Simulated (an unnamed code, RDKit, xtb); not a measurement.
# AlSi2H5O+: a search for the lowest isomer, part 2 of 2

Given the formula AlSi2H5O+ (charge +1, odd number of electrons) and nothing else, which arrangement of the atoms is the most stable in the gas at 400 K, and what are its properties?

xtb, the unnamed code and PySCF; isolated molecules. The steps go on from the part before.

## Step 11: c733ar at MP2/def2-TZVPP

Input file input.yaml:

```yaml
crystal:
  periodic: [false, false, false]
  atoms:
    - {symbol: Al, position_ang: [3.255739, 0.006929, -0.939558]}
    - {symbol: O, position_ang: [2.112037, 1.493838, -0.840984]}
    - {symbol: Si, position_ang: [0.599937, 1.036881, 0.073023]}
    - {symbol: Si, position_ang: [1.428551, -1.142550, 0.049631]}
    - {symbol: H, position_ang: [2.237542, 2.386835, -1.204130]}
    - {symbol: H, position_ang: [-0.507571, 1.418495, -0.838013]}
    - {symbol: H, position_ang: [0.634082, 1.848681, 1.316145]}
    - {symbol: H, position_ang: [1.239808, -2.154673, 1.116514]}
    - {symbol: H, position_ang: [4.630752, 0.261696, -1.638912]}
basis:
  gaussian: {orbitals: def2-TZVPP}
total_charge: 1
magnetization: {spin_polarized: true, initial_magnetization: 1}
correlation: {method: mp2, frozen_orbitals: {Al: 5, Si: 5, O: 1, H: 0}}
```

Command:

```
dft run input.yaml --threads 2 --pin off --max-ram 4350MiB --events-out events.jsonl --progress --plain --runs-dir runs
```

The program printed (excerpt; [...] marks lines left out):

```text
Warning: RAYON_NUM_THREADS=2 ignored (pool sized by the plan → 2); use --threads N
Functional definition: HF
  name "HF"
[...]
1329 factors; integrals over basis functions are off by at most 1.1e-3 eV
[...]
mean field -24419.98821019 eV, -897.4180142621 hartree, gradient 7.3e-6 eV, S^2 0.769486; 2 other end points of the search recorded, 0 dependent functions left out
16 core orbitals not correlated: weight in the atoms' cores, before any rotation towards them, 1.000 or more for the frozen orbitals, at most 0.000 for the correlated occupied ones
reference -24419.98821019 eV, -897.4180142621 hartree; 11, 10 occupied and 200, 201 virtual orbitals, 1329 factors
second order -14.05821806 eV of doubles, -0.00000000 eV of singles
Total energy: -24434.04642825 eV, -897.9346442468 hartree
```

Run time: 12 s. Hardware: 2 threads of Intel Xeon at 2.70GHz, shared host; peak memory 0.62 GiB.

## Step 12: c180b at CCSD(T)/def2-SVP

Input file input.yaml:

```yaml
basis:
  gaussian:
    orbitals: def2-SVP
crystal:
  periodic: [false, false, false]
  atoms:
    - symbol: Al
      position_ang: [-0.003335, 2.486062, -0.576360]
    - symbol: O
      position_ang: [1.427715, 2.675450, -1.345717]
    - symbol: Si
      position_ang: [-2.054656, 2.582104, 0.654738]
    - symbol: Si
      position_ang: [2.925813, 2.858619, -2.155936]
    - symbol: H
      position_ang: [-1.993271, 1.687808, 1.841948]
    - symbol: H
      position_ang: [-3.218733, 2.418343, -0.256926]
    - symbol: H
      position_ang: [2.606549, 3.357524, -3.516870]
    - symbol: H
      position_ang: [3.557610, 1.515813, -2.180311]
    - symbol: H
      position_ang: [3.711664, 3.838427, -1.365129]
magnetization:
  spin_polarized: true
  initial_magnetization: 1
scf:
  omitted_lower_state_checks: [cluster_reference]
total_charge: 1
correlation:
  method: ccsd_t
  frozen_orbitals: {Al: 5, Si: 5, O: 1, H: 0}
```

Command:

```
dft run input.yaml --threads 2 --pin off --max-ram 4350MiB --events-out events.jsonl --progress --plain --runs-dir runs
```

The program printed (excerpt; [...] marks lines left out):

```text
Warning: RAYON_NUM_THREADS=2 ignored (pool sized by the plan → 2); use --threads N
[... 2 set-up lines as earlier in the session ...]
[...]
875 factors; integrals over basis functions are off by at most 1.2e-3 eV
[...]
mean field -24409.93623271 eV, -897.0486109031 hartree, gradient 1.7e-6 eV, S^2 0.762369; 1 other end points of the search recorded, 0 dependent functions left out
16 core orbitals not correlated: weight in the atoms' cores, before any rotation towards them, 1.000 or more for the frozen orbitals, at most 0.000 for the correlated occupied ones
reference -24409.93623271 eV, -897.0486109031 hartree; 11, 10 occupied and 66, 67 virtual orbitals, 875 factors
second order -10.95081143 eV of doubles, -0.00000000 eV of singles
cycle   1  -11.74225661 eV  change   -7.9e-1 eV  update   1.1e-1
[...]
cycle  11  -12.31049719 eV  change    1.9e-6 eV  update   1.6e-5
perturbative correction -0.30227581 eV, -0.0111084310 hartree
Total energy: -24422.54900570 eV, -897.5121217613 hartree
Checks for a lower state left out: cluster_reference
```

It took 13 s on 2 threads of Intel Xeon at 2.70GHz, shared host.

## Step 13: Putting it together

Energies in kcal/mol from c180b; G adds the thermal terms to the CCSD(T)/def2-SVP + MP2/def2-TZVPP - MP2/def2-SVP energy. The columns left of the relaxed level are at the tight-binding geometries, except for labels with r, relaxed at the screening level.

```tsv
label	SMILES	spin	r2SCAN-D4/def2-SVP	PBE0-D3(BJ)/def2-SVP	HF/def2-SVP	MP2/def2-SVP	CCSD(T)/def2-SVP + MP2/def2-TZVPP - MP2/def2-SVP	G	share at equilibrium	T1
c180b	[SiH2+][Al][O][SiH3]	doublet	0.0	0.0	0.0	0.0	0.0	0.0	100.0 %	0.017
c152b	[SiH2+][O][Al][SiH3]	doublet	10.4	5.4	6.7	6.4	6.5	6.3	< 0.1 %	0.018
c733ar	[OH+]1[AlH][SiH][SiH2]1	doublet	-2.5	-2.5	9.1	4.9	6.2	12.1	< 0.1 %	0.015
```

Lowest found: c180b, `[SiH2+][Al][O][SiH3]`, a doublet of point group C1. Bond lengths: Al1–O2 1.636 Å, Al1–Si3 2.394 Å, O2–Si4 1.713 Å, Si3–H5 1.488 Å, Si3–H6 1.488 Å, Si4–H7 1.484 Å, Si4–H8 1.484 Å, Si4–H9 1.484 Å. Some angles: Al1–O2–Si4 179.5°, O2–Al1–Si3 170.7°, Al1–Si3–H5 110.5°, Al1–Si3–H6 110.5°, O2–Si4–H7 106.4°, O2–Si4–H8 106.5°, O2–Si4–H9 106.4°, H5–Si3–H6 117.1°, H7–Si4–H8 112.4°, H7–Si4–H9 112.4°.

```xyz
9

Al   -0.0033    2.4861   -0.5764
O     1.4277    2.6755   -1.3457
Si   -2.0547    2.5821    0.6547
Si    2.9258    2.8586   -2.1559
H    -1.9933    1.6878    1.8419
H    -3.2187    2.4183   -0.2569
H     2.6065    3.3575   -3.5169
H     3.5576    1.5158   -2.1803
H     3.7117    3.8384   -1.3651
```

## Step 14: Density, orbitals and dipole (PBE0/def2-TZVPD)

Input file input.yaml:

```yaml
crystal:
  periodic: [false, false, false]
  atoms:
    - {symbol: Al, position_ang: [-0.003335, 2.486062, -0.576360]}
    - {symbol: O, position_ang: [1.427715, 2.675450, -1.345717]}
    - {symbol: Si, position_ang: [-2.054656, 2.582104, 0.654738]}
    - {symbol: Si, position_ang: [2.925813, 2.858619, -2.155936]}
    - {symbol: H, position_ang: [-1.993271, 1.687808, 1.841948]}
    - {symbol: H, position_ang: [-3.218733, 2.418343, -0.256926]}
    - {symbol: H, position_ang: [2.606549, 3.357524, -3.516870]}
    - {symbol: H, position_ang: [3.557610, 1.515813, -2.180311]}
    - {symbol: H, position_ang: [3.711664, 3.838427, -1.365129]}
basis:
  gaussian:
    orbitals: def2-TZVPD
total_charge: 1
magnetization:
  spin_polarized: true
  initial_magnetization: 1
hamiltonian:
  xc: pbe0
output:
  forces: true
  orbitals: {seedname: orbitals}
```

Command:

```
dft run input.yaml --threads 2 --pin off --max-ram 4350MiB --events-out events.jsonl --progress --plain --runs-dir runs
```

The program printed (excerpt; [...] marks lines left out):

```text
Warning: RAYON_NUM_THREADS=2 ignored (pool sized by the plan → 2); use --threads N
[... 2 set-up lines as earlier in the session ...]
[...]
1325 factors; their error is unknown
[...]
mean field -24463.82285578 eV, -899.0289077752 hartree, gradient 2.4e-5 eV, S^2 0.755709; 0 other end points of the search recorded, 0 dependent functions left out
[...]
reference -24463.82289654 eV, -899.0289092729 hartree; 27, 26 occupied and 187, 188 virtual orbitals, 1325 factors
[...]
Atom 4 at    -1.993271     1.687808     1.841948 Å, force    -0.003457     0.074865    -0.106698 eV/Å
Atom 5 at    -3.218733     2.418343    -0.256926 Å, force     0.104279     0.010760     0.077791 eV/Å
Atom 6 at     2.606549     3.357524    -3.516870 Å, force     0.020739    -0.047249     0.129400 eV/Å
Atom 7 at     3.557610     1.515813    -2.180311 Å, force    -0.066136     0.122675     0.006686 eV/Å
Atom 8 at     3.711664     3.838427    -1.365129 Å, force    -0.080991    -0.090813    -0.066543 eV/Å
Dipole moment:    -0.859589    -0.108331     0.464029 e Å
```

It took 13 s on 2 threads of Intel Xeon at 2.70GHz, shared host; peak memory 0.74 GiB.

## Step 15: Frequencies after a tight-binding relaxation (GFN2-xTB)

Input file start.xyz:

```xyz
9
c180b
Al    -0.003335     2.486062    -0.576360
O      1.427715     2.675450    -1.345717
Si    -2.054656     2.582104     0.654738
Si     2.925813     2.858619    -2.155936
H     -1.993271     1.687808     1.841948
H     -3.218733     2.418343    -0.256926
H      2.606549     3.357524    -3.516870
H      3.557610     1.515813    -2.180311
H      3.711664     3.838427    -1.365129
```

Command:

```
xtb start.xyz --gfn 2 --ohess tight --chrg 1 --uhf 1
```

The program printed (excerpt; [...] marks lines left out):

```text
[...]
         ::                     SUMMARY                     ::
         :::::::::::::::::::::::::::::::::::::::::::::::::::::
         :: total energy             -10.802343877917 Eh    ::
         :: gradient norm              0.000068470971 Eh/a0 ::
         :: HOMO-LUMO gap              1.562138237258 eV    ::
         ::.................................................::
         :: SCC energy               -10.878388529438 Eh    ::
         :: -> isotropic ES            0.133981011784 Eh    ::
         :: -> anisotropic ES         -0.007874329457 Eh    ::
         :: -> anisotropic XC         -0.019402392287 Eh    ::
         :: -> dispersion             -0.004717007409 Eh    ::
         :: repulsion energy           0.076044651521 Eh    ::
         :: add. restraining           0.000000000000 Eh    ::
         :: total charge               1.000000000005 e     ::
         :::::::::::::::::::::::::::::::::::::::::::::::::::::
[...]
          | TOTAL ENERGY              -10.802343877919 Eh   |
          | TOTAL ENTHALPY            -10.751015754008 Eh   |
          | TOTAL FREE ENERGY         -10.793494905406 Eh   |
          | GRADIENT NORM               0.000068587014 Eh/α |
[...]
```

## Step 16: One electron fewer at the same geometry (PBE0/def2-TZVPD)

Changes to input.yaml since step 14:

```diff
@@ -1 +1,3 @@
+basis:
+  gaussian: {orbitals: def2-TZVPD}
 crystal:
@@ -12,13 +14,3 @@
     - {symbol: H, position_ang: [3.711664, 3.838427, -1.365129]}
-basis:
-  gaussian:
-    orbitals: def2-TZVPD
-total_charge: 1
-magnetization:
-  spin_polarized: true
-  initial_magnetization: 1
-hamiltonian:
-  xc: pbe0
-output:
-  forces: true
-  orbitals: {seedname: orbitals}
+hamiltonian: {xc: pbe0}
+total_charge: 2
```

Command:

```
dft run input.yaml --threads 2 --pin off --max-ram 4350MiB --events-out events.jsonl --progress --plain --runs-dir runs
```

The program printed (excerpt; [...] marks lines left out):

```text
Warning: RAYON_NUM_THREADS=2 ignored (pool sized by the plan → 2); use --threads N
[... 2 set-up lines as earlier in the session ...]
[...]
1325 factors; their error is unknown
[...]
mean field -24449.97730781 eV, -898.5200932721 hartree, gradient 4.2e-5 eV, S^2 0.000000; 4 other end points of the search recorded, 0 dependent functions left out
reference -24449.97734698 eV, -898.5200947117 hartree; 26, 26 occupied and 188, 188 virtual orbitals, 1325 factors
Total energy: -24449.97734698 eV, -898.5200947117 hartree
```

It took 11 s on 2 threads of Intel Xeon at 2.70GHz, shared host.

Difference from the parent: 13.85 eV. Only this spin of the product was run; a higher spin can lie lower.

## Step 17: One electron more at the same geometry (PBE0/def2-TZVPD)

Input file input.yaml:

```yaml
crystal:
  periodic: [false, false, false]
  atoms:
    - symbol: Al
      position_ang: [-0.003335, 2.486062, -0.576360]
    - symbol: O
      position_ang: [1.427715, 2.675450, -1.345717]
    - symbol: Si
      position_ang: [-2.054656, 2.582104, 0.654738]
    - symbol: Si
      position_ang: [2.925813, 2.858619, -2.155936]
    - symbol: H
      position_ang: [-1.993271, 1.687808, 1.841948]
    - symbol: H
      position_ang: [-3.218733, 2.418343, -0.256926]
    - symbol: H
      position_ang: [2.606549, 3.357524, -3.516870]
    - symbol: H
      position_ang: [3.557610, 1.515813, -2.180311]
    - symbol: H
      position_ang: [3.711664, 3.838427, -1.365129]
basis:
  gaussian:
    orbitals: def2-TZVPD
hamiltonian:
  xc: {name: PBE0}
scf:
  lower_state_search: off
```

Command:

```
dft run input.yaml --threads 2 --pin off --max-ram 4350MiB --events-out events.jsonl --progress --plain --runs-dir runs
```

The program printed (excerpt; [...] marks lines left out):

```text
Warning: RAYON_NUM_THREADS=2 ignored (pool sized by the plan → 2); use --threads N
[... 2 set-up lines as earlier in the session ...]
[...]
1325 factors; their error is unknown
[...]
mean field -24470.51680012 eV, -899.2749056925 hartree, gradient 9.2e-6 eV, S^2 0.000000; 0 other end points of the search recorded, 0 dependent functions left out
reference -24470.51684147 eV, -899.2749072121 hartree; 27, 27 occupied and 187, 187 virtual orbitals, 1325 factors
Total energy: -24470.51684147 eV, -899.2749072121 hartree
Checks for a lower state left out: stability, starts, cluster_reference, orbital_swaps, neighbouring_geometries, increment
```

It took 3 s on 2 threads of Intel Xeon at 2.70GHz, shared host.

Parent less the species with the added electron: 6.69 eV.

## Step 18: The quartet at the same geometry (PBE0/def2-TZVPD)

Input file input.yaml:

```yaml
crystal:
  periodic: [false, false, false]
  atoms:
    - {symbol: Al, position_ang: [-0.003335, 2.486062, -0.576360]}
    - {symbol: O, position_ang: [1.427715, 2.675450, -1.345717]}
    - {symbol: Si, position_ang: [-2.054656, 2.582104, 0.654738]}
    - {symbol: Si, position_ang: [2.925813, 2.858619, -2.155936]}
    - {symbol: H, position_ang: [-1.993271, 1.687808, 1.841948]}
    - {symbol: H, position_ang: [-3.218733, 2.418343, -0.256926]}
    - {symbol: H, position_ang: [2.606549, 3.357524, -3.516870]}
    - {symbol: H, position_ang: [3.557610, 1.515813, -2.180311]}
    - {symbol: H, position_ang: [3.711664, 3.838427, -1.365129]}
basis:
  gaussian:
    orbitals: def2-TZVPD
magnetization:
  spin_polarized: true
  initial_magnetization: 3
total_charge: 1
hamiltonian:
  xc: {name: PBE0}
```

Command:

```
dft run input.yaml --threads 2 --pin off --max-ram 4350MiB --events-out events.jsonl --progress --plain --runs-dir runs
```

The program printed (excerpt; [...] marks lines left out):

```text
Warning: RAYON_NUM_THREADS=2 ignored (pool sized by the plan → 2); use --threads N
[... 2 set-up lines as earlier in the session ...]
[...]
1325 factors; their error is unknown
[...]
mean field -24458.68861086 eV, -898.8402277546 hartree, gradient 1.3e-6 eV, S^2 3.755041; 16 other end points of the search recorded, 0 dependent functions left out
reference -24458.68865292 eV, -898.8402293001 hartree; 28, 25 occupied and 186, 189 virtual orbitals, 1325 factors
Total energy: -24458.68865292 eV, -898.8402293001 hartree
```

Run time: 4.1 min. Hardware: 2 threads of Intel Xeon at 2.70GHz, shared host; peak memory 1.1 GiB.

It lies 5.13 eV above the doublet.

## Step 19: What came out

What follows sums up all 2 parts.

| quantity | value |
| --- | --- |
| lowest structure found | [SiH2+][Al][O][SiH3], doublet, C1 |
| next finalist | [SiH2+][O][Al][SiH3], doublet, 6.3 kcal/mol higher in G |
| share at equilibrium, among the finalists | 100.0 % |
| funnel | 210 starts, 116 minima at GFN2-xTB, 17 screening runs, 5 rescued, 6 relaxed, 3 ranked |
| harmonic wavenumbers, lowest and highest (PBE0-D3(BJ)/def2-SVP) | 11 and 2302 cm⁻¹ |
| rotational constants, same geometry | 1.583, 0.03077, 0.03066 cm⁻¹ |
| HOMO energy (highest over α and β) (PBE0/def2-TZVPD) | -11.79 eV |
| LUMO energy (lowest over α and β) (PBE0/def2-TZVPD) | -8.39 eV |
| vertical ionisation energy (to the singlet ion of charge +2) | 13.85 eV |
| vertical recombination energy (electron added) | 6.69 eV |
| vertical quartet less doublet | +5.13 eV |

In words: `[SiH2+][Al][O][SiH3]` comes out lowest. Among the finalists first place is clear (6.3 kcal/mol); structures outside the list aren't covered. HF/def2-SVP and MP2/def2-SVP already put its bonding pattern lowest among the structures in one piece; r2SCAN-D4/def2-SVP and PBE0-D3(BJ)/def2-SVP favour the doublet [OH+]1[AlH][SiH][SiH2]1. 25 minima inside the window were never screened. The search is not exhaustive (a finite list of starts, one conformer a finalist), so a lower isomer can't be ruled out. Patterns outside the rules of the enumeration were met only by chance.
